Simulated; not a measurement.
**Si3Ge2Pt: a trial structure relaxed**

Where does this trial cell of Si3Ge2Pt go when cell and atoms are let free?

Computed with an electronic-structure code (DFT PBE, scalar-relativistic, plane waves, PAW, unless a step's input says otherwise).

## (1) Starting point

Symmetry: P6/mmm, No. 191, hexagonal system. The conventional cell has a = 3.558 Å, b = 3.558 Å, c = 8.953 Å, α = 90.00°, β = 90.00°, γ = 120.00°. Si (site symmetry 6mm) has 1 Si at 1.78 Å as nearest neighbours. Si (site symmetry 6/mmm) has 2 Si at 1.78 Å as nearest neighbours. Around Ge (site symmetry -6m2) lie 3 Pt at 2.05 Å and 3 Ge at 2.05 Å. Around Pt (site symmetry 6/mmm) lie 6 Ge at 2.05 Å and 2 Si at 2.70 Å.

Structure file:

```
CELL_PARAMETERS angstrom
3.55790 0.00000 0.00000
-1.77895 3.08123 0.00000
0.00000 0.00000 8.95282
ATOMIC_POSITIONS crystal
Si 0.00000 0.00000 0.80119
Si 0.00000 0.00000 0.19881
Si 0.00000 0.00000 0.00000
Ge 0.33333 0.66667 0.50000
Ge 0.66667 0.33333 0.50000
Pt 0.00000 0.00000 0.50000
```

A structure generator made this guess: random cell by space group and Wyckoff sites (P6/mmm, No. 191). Its size is a rough estimate.

## (2) Probe: one point on a coarse mesh

input.yaml reads:

```yaml
crystal:
  lattice:
    - [3.55789695, 0.0, 0.0]
    - [-1.77894847, 3.08122914, 0.0]
    - [0.0, 0.0, 8.95282314]
  atoms:
    - { symbol: Si, position: [0.0, 0.0, 0.80119454] }
    - { symbol: Si, position: [0.0, 0.0, 0.19880546] }
    - { symbol: Si, position: [0.0, 0.0, 0.0] }
    - { symbol: Ge, position: [0.33333333, 0.66666667, 0.5] }
    - { symbol: Ge, position: [0.66666667, 0.33333333, 0.5] }
    - { symbol: Pt, position: [0.0, 0.0, 0.5] }
basis:
  ecutwfc: 420
kpoints:
  mp_grid: { grid: [6, 6, 2] }
hamiltonian:
  xc: pbe
scf:
  occupations: { method: gaussian, width: 0.1 }
  lower_state_search: "off"
output:
  forces: true
  stress: true
  eigenvalues: true
```

Command:

```sh
$ dft run input.yaml --threads 1 --pin off --max-ram 2560MiB --backend cpu --events-out ev --progress --plain --runs-dir out
```

Output (excerpt; [...] marks lines left out):

```text
[...]
SCF converged after 9 iterations
Free energy (F): -22992.304043 eV
[...]
E sigma→0 (E₀):  -22992.291912 eV
Entropy (-TS):   -0.024262 eV (-4.044 meV/atom)
Fermi energy:    12.474698 eV
[...]
--- Forces (eV/Å), atoms counted from 1 ---
  atom   1  Si    -0.00000000     0.00000000   -12.72768582
  atom   2  Si     0.00000000    -0.00000000    12.72768582
  atom   3  Si     0.00000000     0.00000000     0.00000000
  atom   4  Ge     0.00000000     0.00000000    -0.00000000
  atom   5  Ge    -0.00000000    -0.00000000     0.00000000
  atom   6  Pt    -0.00000000     0.00000000     0.00000000
[...]
--- Stress (GPa, compression-positive) ---
      151.855666      -0.000000      -0.000000
       -0.000000     151.855666      -0.000000
       -0.000000      -0.000000      95.693652
  P = ⅓ Tr σ = 133.1350 GPa (1331.350 kbar)
--- Band table (eV; the first three rows and the last of 14) ---
[...]
```

Run time: 1.8 s. Hardware: 1 thread of Intel Xeon 6975P-C (Granite Rapids), shared host; peak memory 0.43 GiB.

The probe gives pressure 133.1 GPa, largest force 12.73 eV/Å, gap on this mesh none (metal). A guess like this is first relaxed loosely on the coarse mesh.

[end of part 1 of 3]
